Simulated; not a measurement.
# InNi4Bi (F-43m): the equilibrium volume

At what volume is InNi4Bi (F-43m) free of pressure?

Method: DFT PBE, scalar-relativistic, plane waves, PAW.

2 further runs of the same task are left out: 1 that didn't finish, 1 set aside as unsound or not needed. Runs told in other sessions of the task aren't counted.

**1. Starting point**

The structure is cubic, space group F-43m (No. 216). The conventional cell has a = 6.779 Å, b = 6.779 Å, c = 6.779 Å, α = 90.00°, β = 90.00°, γ = 90.00°. In (site symmetry -43m) has 12 Ni at 2.81 Å and 4 Bi at 2.94 Å in its first shell of neighbours. Around Bi (site symmetry -43m) lie 12 Ni at 2.81 Å and 4 In at 2.94 Å. Around Ni (site symmetry 3m) lie 6 Ni at 2.38 to 2.41 Å and 3 In at 2.81 Å and 3 Bi at 2.81 Å.

Coordinates:

```
CELL_PARAMETERS angstrom
0.00000 3.38970 3.38970
3.38970 0.00000 3.38970
3.38970 3.38970 0.00000
ATOMIC_POSITIONS crystal
In 0.25000 0.25000 0.25000
Bi 0.50000 0.50000 0.50000
Ni 0.87568 0.87568 0.37296
Ni 0.87568 0.37296 0.87568
Ni 0.87568 0.87568 0.87568
Ni 0.37296 0.87568 0.87568
```

**2. At the starting volume (PBE, 6×6×6 mesh)**

Input file input.yaml:

```yaml
crystal:
  lattice:
    - [0.0, 3.3897007409, 3.3897007409]
    - [3.3897007409, 0.0, 3.3897007409]
    - [3.3897007409, 3.3897007409, 0.0]
  atoms:
    - { symbol: In, position: [0.25, 0.25, 0.25] }
    - { symbol: Bi, position: [0.5, 0.5, 0.5] }
    - { symbol: Ni, position: [0.8756800357, 0.8756800357, 0.3729598929] }
    - { symbol: Ni, position: [0.8756800357, 0.3729598929, 0.8756800357] }
    - { symbol: Ni, position: [0.8756800357, 0.8756800357, 0.8756800357] }
    - { symbol: Ni, position: [0.3729598929, 0.8756800357, 0.8756800357] }
basis:
  ecutwfc: 420
kpoints:
  mp_grid: { grid: [6, 6, 6] }
hamiltonian:
  xc: pbe
scf:
  occupations: { method: gaussian, width: 0.1 }
output:
  forces: true
  stress: true
  eigenvalues: true
```

Run with:

```bash
$ dft run input.yaml --threads 8 --pin off --max-ram 14336MiB --backend cpu --events-out ev --progress --plain --runs-dir out
```

Log:

```text
Warning: RAYON_NUM_THREADS=8 ignored (pool sized by the plan → 8); use --threads N
Engine: dft, aarch64-unknown-linux-gnu
Pseudopotentials: kind: paw
Pseudopotential: In, paw, valence charge 13, recommended cutoff 420 eV (normal), In.paw
Pseudopotential: Bi, paw, valence charge 15, recommended cutoff 420 eV (normal), Bi.paw
Pseudopotential: Ni, paw, valence charge 18, recommended cutoff 420 eV (normal), Ni.paw
Functional definition: PBE
  parameter kappa = 0.804
  parameter beta = 0.06672455060314922
  exchange = pbe_x(kappa = kappa, mu = beta*pi^2/3)
  correlation = pbe_c(beta = beta)
Crystal: 6 atoms, lattice volume = 77.896 Å³
Basis set: ecut = 420 eV, 1471 PW (Γ), exchange–correlation on 72×72×72 points (8 copies of the dense FFT grid, shifted against one another)
Bands: 60, of which v1, the nominal top of the filled ones, is band 50 counted from 1 (49 counted from 0)
Symmetry: 24 space group operations
Space group: F-43m (ITA 216), of the structure as read, at distance tolerance 4.3e-5 Å
k-points: 16 of 216 (time reversal used)
Non-local potential: In, projectors of the file, l = 0: 2, l = 1: 2, l = 2: 2, l = 3: 2
Non-local potential: Bi, projectors of the file, l = 0: 2, l = 1: 2, l = 2: 2, l = 3: 2
Non-local potential: Ni, projectors of the file, l = 0: 3, l = 1: 2, l = 2: 3, l = 3: 1
PAW form: soft (Blöchl's): semilocal exchange-correlation on the pseudo side does not see the compensation charge
PAW one-centre angular grid: In, 590 points (default); XC on 64 Gauss nodes
PAW one-centre angular grid: Bi, 590 points (default); XC on 64 Gauss nodes
PAW one-centre angular grid: Ni, 590 points (default); XC on 64 Gauss nodes
Initial density: superposition of atomic densities (neutral atoms: chi_scale 0, normalization atom), corrected by the library's trained network
Initial wavefunctions: pseudopotential atomic-orbital guess
Functional: x = pbe(κ = 0.804, μ = 0.2195149727645171), c = pbe(β = 0.06672455060314922)
SCF iter   1: F=—  HF=-41351.886451 eV  |F-HF|=—  |Δ(HF+E_count)|=         —  Δρ=9.95e-3  dr2=4.93e-2  ethr=1.77e-3  ⟨swp⟩=6.0  Hψ=3444  notcnv=0  defer=10
preconditioner: auto → Kerker (q_TF=auto, 2.844 Å⁻¹)  [metal: Δε(μ)=0.078 eV  Ē_g=12.421 eV  σ=0.100 eV  W_gap=0.40  n_scr=26 (ndim 8)  ℏωp=34.7 eV  f_vac=0.000  D(μ)=3.41/eV (n_scr^D=26)]
SCF iter   2: F=—  HF=-41351.879566 eV  |F-HF|=—  |Δ(HF+E_count)|=   6.89e-3  Δρ=4.05e-3  dr2=1.21e-2  ethr=4.93e-5  ⟨swp⟩=2.0  Hψ=1164  notcnv=0  defer=19
SCF iter   3: F=—  HF=-41351.877272 eV  |F-HF|=—  |Δ(HF+E_count)|=   2.29e-3  Δρ=1.03e-3  dr2=1.53e-3  ethr=1.21e-5  ⟨swp⟩=1.1  Hψ=918  notcnv=0  defer=19
SCF iter   4: F=—  HF=-41351.877034 eV  |F-HF|=—  |Δ(HF+E_count)|=   2.39e-4  Δρ=4.42e-4  dr2=1.06e-4  ethr=1.53e-6  ⟨swp⟩=2.1  Hψ=1322  notcnv=0  defer=19
SCF iter   5: F=—  HF=-41351.877014 eV  |F-HF|=—  |Δ(HF+E_count)|=   1.97e-5  Δρ=1.37e-4  dr2=1.46e-5  ethr=1.06e-7  ⟨swp⟩=2.1  Hψ=1542  notcnv=0  defer=19
SCF iter   6: F=—  HF=-41351.877020 eV  |F-HF|=—  |Δ(HF+E_count)|=   5.70e-6  Δρ=3.40e-5  dr2=1.05e-6  ethr=1.46e-8  ⟨swp⟩=2.1  Hψ=1451  notcnv=0  defer=19
SCF iter   7: F=-41351.877020 eV  HF=-41351.877020 eV  |F-HF|=8.08e-8  |Δ(HF+E_count)|=   1.14e-7  Δρ=1.00e-5  dr2=9.04e-8  ethr=1.00e-10  ⟨swp⟩=9.1  Hψ=5292  notcnv=0
SCF 1 converged in 7 iterations: F = -41351.877020 eV  dr2 = 9.04e-8
SCF converged after 7 iterations
Free energy (F): -41351.877020 eV
Harris-Foulkes:  -41351.877020 eV  (|F-HF|=8.08e-8)
Internal energy: -41351.858942 eV  (E = F + TS)
E sigma→0 (E₀):  -41351.867981 eV
Entropy (-TS):   -0.018077 eV (-3.013 meV/atom)
Fermi energy:    19.464840 eV
--- Per-component energies (eV) ---
  E_band       = -936.912630
  E_kinetic    = 1699.325429
  E_local      = -17154.029841  (includes V_loc(G=0)·N_el)
  E_nonlocal   = 3483.798944
  E_hartree    = 7219.265952
  E_xc         = -713.309737
  E_vxc        = -691.480625  (∫ρ·V_xc dr)
  E_paw        = -21350.058710  (= ΣΔE_a)
  E_vpaw       = -2713.083356  (= ΣTr[D̂ρ^β])
  E_aug_tail   = 0.002050  (compensation charges beyond the density's cutoff)
  E_ewald      = -14536.853029
  E_smearing   = -0.018077  (= −TS)
  E_closure    = -0.000000  (closes the sum)
  Σ components = -41351.877020   (vs F -41351.877020, Δ=0.00e0)
--- Forces (eV/Å), atoms counted from 1 ---
  atom   1  In    -0.00000000     0.00000000     0.00000000
  atom   2  Bi     0.00000000    -0.00000000    -0.00000000
  atom   3  Ni     0.04638610     0.04638610    -0.04638610
  atom   4  Ni     0.04638610    -0.04638610     0.04638610
  atom   5  Ni    -0.04638610    -0.04638610    -0.04638610
  atom   6  Ni    -0.04638610     0.04638610     0.04638610
  max |Σ_I F_I| component: 4.16e-17 eV/Å
--- Stress (GPa, compression-positive) ---
       25.736959      -0.000000      -0.000000
       -0.000000      25.736959       0.000000
       -0.000000       0.000000      25.736959
  P = ⅓ Tr σ = 25.7370 GPa (257.370 kbar)
--- Band table (eV; the first three rows and the last of 16) ---
  k-point 0: bands = ["-83.7277", "-83.6900", "-83.6900", "-83.6900", "-44.3605", "-44.1907", "-44.1907", "-44.1907", "-44.1261", "-44.1261", "-44.0408", "-44.0408", "-44.0408", "-44.0292", "-44.0292", "-44.0292", "-3.9431", "-3.9431", "-3.9431", "-3.9207", "-3.9207", "4.4719", "4.4719", "4.4719", "4.5384", "4.5384", "5.5312", "13.7508", "14.6129", "14.6129", "14.6129", "15.5963", "15.6527", "15.6527", "15.6527", "16.5020", "16.5020", "17.9990", "17.9990", "17.9990", "18.3261", "18.3261", "18.3261", "18.4076", "18.4076", "18.4076", "18.4933", "18.4933", "19.5098", "19.5098", "19.5098", "20.3364", "21.4984", "21.4984", "21.4984", "22.2238", "23.0210", "23.0210", "25.9699", "25.9699"]
  k-point 1: bands = ["-83.7258", "-83.6918", "-83.6900", "-83.6900", "-44.3487", "-44.1892", "-44.1857", "-44.1857", "-44.1232", "-44.1232", "-44.0544", "-44.0444", "-44.0444", "-44.0336", "-44.0336", "-44.0292", "-3.9435", "-3.9424", "-3.9424", "-3.9208", "-3.9208", "4.4341", "4.4781", "4.4781", "4.5354", "4.5354", "5.7874", "12.9197", "14.3240", "14.6639", "14.6639", "15.4878", "15.7088", "15.7088", "16.5149", "16.5149", "16.5851", "17.2698", "17.5586", "17.5586", "18.2474", "18.2474", "18.3109", "18.3822", "18.4094", "18.4094", "18.7698", "18.7698", "19.4397", "19.4397", "19.5098", "20.1786", "21.1131", "21.1131", "21.7700", "23.4719", "23.6070", "23.6070", "26.8170", "26.8170"]
  k-point 2: bands = ["-83.7213", "-83.6963", "-83.6900", "-83.6900", "-44.3222", "-44.1835", "-44.1758", "-44.1758", "-44.1122", "-44.1122", "-44.0874", "-44.0628", "-44.0628", "-44.0363", "-44.0363", "-44.0292", "-3.9443", "-3.9408", "-3.9408", "-3.9209", "-3.9209", "4.3701", "4.4869", "4.4869", "4.5328", "4.5328", "6.4250", "11.3629", "14.2423", "14.8020", "14.8020", "15.3936", "15.8457", "15.8457", "16.5117", "16.5117", "16.7189", "17.2418", "17.2418", "17.2991", "17.9043", "17.9043", "18.2808", "18.3508", "18.3983", "18.3983", "18.6212", "18.6212", "19.1272", "19.1272", "19.5097", "19.7697", "21.4623", "21.4623", "22.6642", "24.5849", "24.5849", "26.3932", "28.1733", "28.6642"]
  k-point 15: bands = ["-83.7101", "-83.7075", "-83.6900", "-83.6900", "-44.2530", "-44.2421", "-44.1438", "-44.1417", "-44.1123", "-44.1061", "-44.0941", "-44.0913", "-44.0652", "-44.0634", "-44.0424", "-44.0423", "-3.9455", "-3.9396", "-3.9367", "-3.9258", "-3.9181", "4.3237", "4.4938", "4.5099", "4.5234", "4.5316", "7.2902", "11.1600", "12.8487", "12.9281", "15.5543", "15.6322", "16.1479", "16.2567", "16.4373", "16.4685", "16.8325", "16.9254", "17.0839", "17.0844", "17.5745", "17.6489", "17.8004", "17.8274", "18.2576", "18.2826", "18.5535", "18.6332", "18.6478", "18.8835", "19.9639", "20.4116", "22.0983", "23.0407", "25.9500", "26.3294", "26.6737", "27.3701", "27.9300", "28.1478"]
```

Wall time 1.2 s (8 threads of Arm Neoverse V2, shared host); peak memory 0.51 GiB.

In short: volume 12.983 Å³/atom, pressure 25.74 GPa, a metal on this mesh.

**3. Full relaxation (PBE, 6×6×6 mesh)**

input.yaml: that of step 2 with these lines changed.

```diff
@@ -24 +24,6 @@
   eigenvalues: true
+relax:
+  adjacent_minimum: "off"
+  f_tol: 0.05
+  max_steps: 50
+  cell: { stress_tol: 0.5 }
```

Run with:

```bash
$ dft run input.yaml --threads 8 --pin off --max-ram 14336MiB --backend cpu --events-out ev --progress --plain --runs-dir out
```

Log:

```text
Warning: RAYON_NUM_THREADS=8 ignored (pool sized by the plan → 8); use --threads N
[... 10 set-up lines as earlier in the session ...]
Crystal: 6 atoms, lattice volume = 77.896 Å³
Basis set: ecut = 420 eV, 1471 PW (Γ), exchange–correlation on 72×72×72 points (8 copies of the dense FFT grid, shifted against one another)
Bands: 60, of which v1, the nominal top of the filled ones, is band 50 counted from 1 (49 counted from 0)
[... 2 set-up lines as earlier in the session ...]
k-points: 16 of 216 (time reversal used)
[... 10 set-up lines as earlier in the session ...]
SCF iter   1: F=—  HF=-41351.886451 eV  |F-HF|=—  |Δ(HF+E_count)|=         —  Δρ=9.95e-3  dr2=4.93e-2  ethr=1.77e-3  ⟨swp⟩=6.0  Hψ=3444  notcnv=0  defer=10
preconditioner: auto → Kerker (q_TF=auto, 2.844 Å⁻¹)  [metal: Δε(μ)=0.078 eV  Ē_g=12.421 eV  σ=0.100 eV  W_gap=0.40  n_scr=26 (ndim 8)  ℏωp=34.7 eV  f_vac=0.000  D(μ)=3.41/eV (n_scr^D=26)]
SCF iter   2: F=—  HF=-41351.879570 eV  |F-HF|=—  |Δ(HF+E_count)|=   6.88e-3  Δρ=4.05e-3  dr2=1.21e-2  ethr=4.93e-5  ⟨swp⟩=2.0  Hψ=1164  notcnv=0  defer=19
SCF iter   3: F=—  HF=-41351.877275 eV  |F-HF|=—  |Δ(HF+E_count)|=   2.29e-3  Δρ=1.03e-3  dr2=1.53e-3  ethr=1.21e-5  ⟨swp⟩=1.1  Hψ=918  notcnv=0  defer=19
SCF iter   4: F=—  HF=-41351.877039 eV  |F-HF|=—  |Δ(HF+E_count)|=   2.36e-4  Δρ=4.42e-4  dr2=1.06e-4  ethr=1.53e-6  ⟨swp⟩=2.1  Hψ=1322  notcnv=0  defer=19
SCF iter   5: F=—  HF=-41351.877015 eV  |F-HF|=—  |Δ(HF+E_count)|=   2.41e-5  Δρ=1.37e-4  dr2=1.46e-5  ethr=1.06e-7  ⟨swp⟩=2.1  Hψ=1542  notcnv=0  defer=19
SCF iter   6: F=—  HF=-41351.877020 eV  |F-HF|=—  |Δ(HF+E_count)|=   5.29e-6  Δρ=3.40e-5  dr2=1.05e-6  ethr=1.46e-8  ⟨swp⟩=2.1  Hψ=1451  notcnv=0  defer=19
SCF iter   7: F=-41351.877020 eV  HF=-41351.877020 eV  |F-HF|=8.06e-8  |Δ(HF+E_count)|=   1.14e-7  Δρ=1.00e-5  dr2=9.02e-8  ethr=1.00e-10  ⟨swp⟩=9.1  Hψ=5287  notcnv=0
SCF 1 converged in 7 iterations: F = -41351.877020 eV  dr2 = 9.02e-8
relax step   1: F+E_penalty+E_count = -41351.87701976 eV  Δ(F+E_penalty+E_count) = +0.000e0 eV  max|allowed force component| = 4.639e-2 eV/Å  Δτ_max = 0.0000 Å  P = +25.737 GPa  Ω = 77.896 Å³  (7 SCF iters, dr2 threshold 1.00e-7 eV, accepted)
[... 14 lines left out ...]
relax step   2: F+E_penalty+E_count = -41352.69610266 eV  Δ(F+E_penalty+E_count) = -8.191e-1 eV  max|allowed force component| = 3.320e-2 eV/Å  Δτ_max = 0.0017 Å  P = +3.621 GPa  Ω = 87.652 Å³  energy of the carried Pulay correction = -4.860e-3 eV  (7 SCF iters, dr2 threshold 6.00e-7 eV, accepted)
[... 12 lines left out ...]
relax step   3: F+E_penalty+E_count = -41352.72010305 eV  Δ(F+E_penalty+E_count) = -2.400e-2 eV  max|allowed force component| = 2.290e-2 eV/Å  Δτ_max = 0.0004 Å  P = +0.767 GPa  Ω = 89.482 Å³  energy of the carried Pulay correction = -5.709e-3 eV  (6 SCF iters, dr2 threshold 6.00e-7 eV, accepted)
[... 12 lines left out ...]
relax step   4: F+E_penalty+E_count = -41352.72121085 eV  Δ(F+E_penalty+E_count) = -1.108e-3 eV  max|allowed force component| = 1.492e-2 eV/Å  Δτ_max = 0.0007 Å  P = +0.028 GPa  Ω = 89.988 Å³  energy of the carried Pulay correction = -5.941e-3 eV  (6 SCF iters, dr2 threshold 6.00e-7 eV, accepted)
[... 10 lines left out ...]
relax step   5: F+E_penalty+E_count = -41352.72785769 eV  Δ(F+E_penalty+E_count) = -6.647e-3 eV  max|allowed force component| = 1.475e-2 eV/Å  Δτ_max = 0.0000 Å  P = +0.148 GPa  Ω = 89.988 Å³  stress off target by 1.48e-1 GPa  SCF on the basis re-selected at this cell (its energy is not comparable with the rows above)  (6 SCF iters)
basis re-selected at this cell: Δ(F+E_penalty+E_count) = -6.647e-3 eV, ΔP = +0.120 GPa vs the last step (what re-selecting the basis moved, of the pressure what is left beyond the Pulay correction that the steps carried, after the strain that the cell walked since its last selection, with what the two solves' SCF thresholds leave and, on support functions, any second-order correction that the steps lacked; it is no measure of the basis error at this ecutwfc). This SCF's stress stands 1.48e-1 GPa from its target on what of the cell is left free (relax.cell.stress_tol is 5.00e-1 GPa) and its largest allowed force component is 1.48e-2 eV/Å (relax.f_tol is 5.00e-2 eV/Å): within both
SCF converged after 6 iterations
Free energy (F): -41352.727858 eV
Harris-Foulkes:  -41352.727858 eV  (|F-HF|=1.38e-9)
Internal energy: -41352.706656 eV  (E = F + TS)
E sigma→0 (E₀):  -41352.717257 eV
Entropy (-TS):   -0.021202 eV (-3.534 meV/atom)
Fermi energy:    16.244477 eV
--- Per-component energies (eV) ---
  E_band       = -1221.602093
  E_kinetic    = 1681.263405
  E_local      = -18227.866421  (includes V_loc(G=0)·N_el)
  E_nonlocal   = 3487.484648
  E_hartree    = 7619.279764
  E_xc         = -705.167166
  E_vxc        = -680.262075  (∫ρ·V_xc dr)
  E_paw        = -21353.584476  (= ΣΔE_a)
  E_vpaw       = -2720.776888  (= ΣTr[D̂ρ^β])
  E_aug_tail   = 0.001345  (compensation charges beyond the density's cutoff)
  E_ewald      = -13854.117756
  E_smearing   = -0.021202  (= −TS)
  E_closure    = -0.000000  (closes the sum)
  Σ components = -41352.727858   (vs F -41352.727858, Δ=0.00e0)
--- Forces (eV/Å), atoms counted from 1 ---
  atom   1  In    -0.00000000    -0.00000000     0.00000000
  atom   2  Bi    -0.00000000    -0.00000000    -0.00000000
  atom   3  Ni     0.01475063     0.01475063    -0.01475063
  atom   4  Ni     0.01475063    -0.01475063     0.01475063
  atom   5  Ni    -0.01475063    -0.01475063    -0.01475063
  atom   6  Ni    -0.01475063     0.01475063     0.01475063
  max |Σ_I F_I| component: 1.84e-16 eV/Å
--- Stress (GPa, compression-positive) ---
        0.148352      -0.000000      -0.000000
       -0.000000       0.148352      -0.000000
       -0.000000      -0.000000       0.148352
  P = ⅓ Tr σ = 0.1484 GPa (1.484 kbar)
--- Band table (eV; the first three rows and the last of 16) ---
  k-point 0: bands = ["-86.6435", "-86.6237", "-86.6237", "-86.6237", "-47.2159", "-47.0970", "-47.0970", "-47.0970", "-47.0269", "-47.0269", "-46.9950", "-46.9950", "-46.9950", "-46.9700", "-46.9700", "-46.9700", "-6.8944", "-6.8944", "-6.8944", "-6.8795", "-6.8795", "1.5846", "1.5846", "1.5846", "1.6246", "1.6246", "3.4357", "10.9813", "12.2246", "12.2246", "12.2246", "12.5622", "13.1178", "13.1178", "13.1178", "13.8650", "13.8650", "15.1075", "15.1075", "15.1075", "15.3506", "15.3506", "15.3506", "15.3928", "15.3928", "15.3928", "15.4710", "15.4710", "16.2799", "16.2799", "16.2799", "16.9697", "18.0140", "18.0140", "18.0140", "18.4142", "19.6576", "19.6576", "21.9605", "21.9605"]
[... 3 lines left out ...]
--- Relaxed structure (4 steps of the walk, 4 accepted, 1 SCFs on fresh bases) ---
  F+E_penalty+E_count = -41352.72785769 eV   max|allowed force component| = 1.475e-2 eV/Å   (the final SCF, on the basis selected at the relaxed cell)
  cell:  # Å, volume = 89.9876 Å³
    - [-1.8343339318424123e-33, 3.5567303091222877, 3.5567303091222877]
    - [3.5567303091222877, 1.0700281269080741e-33, 3.5567303091222877]
    - [3.5567303091222877, 3.5567303091222877, 1.8852876521713683e-33]
  atoms:
    - { symbol: In, position: [0.25000000000000006, 0.25000000000000006, 0.25000000000000006] }
    - { symbol: Bi, position: [0.5000000000000001, 0.5000000000000001, 0.5000000000000001] }
    - { symbol: Ni, position: [0.8757279212617839, 0.8757279212617839, 0.372816236214649] }
    - { symbol: Ni, position: [0.8757279212617839, 0.372816236214649, 0.875727921261784] }
    - { symbol: Ni, position: [0.8757279212617839, 0.8757279212617839, 0.8757279212617839] }
    - { symbol: Ni, position: [0.372816236214649, 0.8757279212617839, 0.875727921261784] }
```

Wall time 6.8 s (8 threads of Arm Neoverse V2, shared host); peak memory 0.6 GiB.

How the relaxation went:

| step | energy from step 1 (meV/atom) | largest force component (eV/Å) | pressure (GPa) | volume (Å³/atom) |
| --- | --- | --- | --- | --- |
| 1 | 0.0 | 0.046 | 25.74 | 12.983 |
| 2 | -136.5 | 0.033 | 3.62 | 14.609 |
| 3 | -140.5 | 0.023 | 0.77 | 14.914 |
| 4 | -140.7 | 0.015 | 0.03 | 14.998 |
| 5 | -141.8 | 0.015 | 0.15 | 14.998 |

Step 1 is the start. Step 5 repeats the geometry before it on a plane-wave basis chosen anew for the final cell, which shifts the energy by -1.1 meV/atom. The run keeps the 24 symmetry operations that it found, so it can't reach a distortion that breaks them.

This gives: volume 14.998 Å³/atom, pressure 0.15 GPa, a metal on this mesh.

(Continued in part 2 of 2.)
